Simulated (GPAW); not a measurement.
ZnGaP: relaxation of cell and atoms with PBE

ZnGaP:

```xyz
3
Lattice="4.0159 0.0000 0.0000 -2.0080 3.4779 0.0000 0.0000 0.0000 4.4042" Properties=species:S:1:pos:R:3 pbc="T T T"
Zn    0.0000    0.0000    2.2021
Ga    2.0080    1.1593    0.0000
P     0.0000    2.3186    2.2021
```

The cell was built by a generator and needn't be a form met in nature.

| Quantity | Value |
| --- | --- |
| Program | GPAW 26.7.0 |
| Task | relaxation of cell and atoms |
| Functional | PBE |
| Potentials or basis | GPAW PAW data sets (gpaw-data 1.2.1) |
| Cutoff | 600 eV |
| Basis | pw |
| k mesh | 8 × 8 × 6 |
| Occupations | fermi-dirac, width 0.05 eV |
| Spin | no spin polarisation |
| Target pressure | 5 GPa |
| Maxiter | 150 |
| Optimizer | BFGS |
| Fmax | 0.02 eV/Å |
| Max steps | 60 |
| Target pressure | 5 GPa |
| Convergence | density=1e-05 forces=0.0001 |

* Relaxed volume: 18.38 Å³/atom
* Relaxed cell: a = 3.955 Å, b = 3.955 Å, c = 4.070 Å, α = 90.00°, β = 90.00°, γ = 120.00°
* Space group after relaxing (to 0.05 Å): P-6m2 (No. 187)
* Energy change on relaxing (the enthalpy is what falls): +28.2 meV/atom
* Ionic steps: 8
* Pressure after relaxing: 4.9 GPa
* Band gap on the k mesh: none (metal or under the smearing width)

Step by step:
| step | energy change (eV) | largest force (eV/Å) | pressure (GPa) | volume (Å³) |
| --- | --- | --- | --- | --- |
| 1 | 0.0000 | 0.0000 | -0.11 | 61.51 |
| 2 | 0.0007 | 0.0000 | 0.38 | 60.94 |
| 3 | 0.0789 | 0.0000 | 5.43 | 56.19 |
| 4 | 0.0711 | 0.0000 | 5.12 | 56.36 |
| 5 | 0.0510 | 0.0000 | 4.18 | 56.59 |
| 6 | 0.0581 | 0.0000 | 4.16 | 56.08 |
| 7 | 0.0768 | 0.0000 | 4.67 | 55.39 |
| 8 | 0.0847 | 0.0000 | 4.95 | 55.13 |

Final structure:
```cif
data_structure
_symmetry_space_group_name_H-M 'P 1'
_symmetry_Int_Tables_number 1
_cell_length_a 3.9549
_cell_length_b 3.9549
_cell_length_c 4.0703
_cell_angle_alpha 90.000
_cell_angle_beta 90.000
_cell_angle_gamma 120.000
_cell_volume 55.13
loop_
_atom_site_label
_atom_site_type_symbol
_atom_site_fract_x
_atom_site_fract_y
_atom_site_fract_z
_atom_site_occupancy
Zn1 Zn 0.00000 0.00000 0.50000 1
Ga1 Ga 0.66667 0.33333 0.00000 1
P1 P 0.33333 0.66667 0.50000 1
```

Levels at points of the mesh, in eV from the Fermi level:
| k point | band 6 | band 7 | band 8 | band 9 | band 10 | band 11 | band 12 | band 13 | band 14 | band 15 |
| --- | --- | --- | --- | --- | --- | --- | --- | --- | --- | --- |
| (0.00, 0.00, 0.00) | -7.47 | -3.47 | -2.91 | -0.90 | -0.90 | 2.06 | 2.06 | 2.17 | 5.44 | 6.12 |
| (0.00, 0.00, 0.50) | -7.50 | -7.27 | -0.61 | -0.61 | 1.04 | 1.97 | 4.09 | 4.09 | 4.24 | 4.24 |
| (0.50, 0.50, 0.00) | -7.49 | -7.01 | -3.12 | -2.32 | -0.73 | 1.84 | 1.90 | 2.84 | 5.30 | 6.66 |
| (0.50, 0.50, 0.50) | -7.32 | -5.93 | -4.71 | -3.75 | -2.39 | 0.92 | 1.96 | 2.41 | 7.67 | 8.99 |

Wall time 3.1 min on 1 thread of Arm Neoverse V2, on a shared host, peak memory 0.33 GiB.

Caveat: the data sets keep Ga 3d, Li 1s and Be 1s frozen, and some such compounds lay over 1.5 % in volume off other programs; the real-space grid changes only in steps as the cell moves.
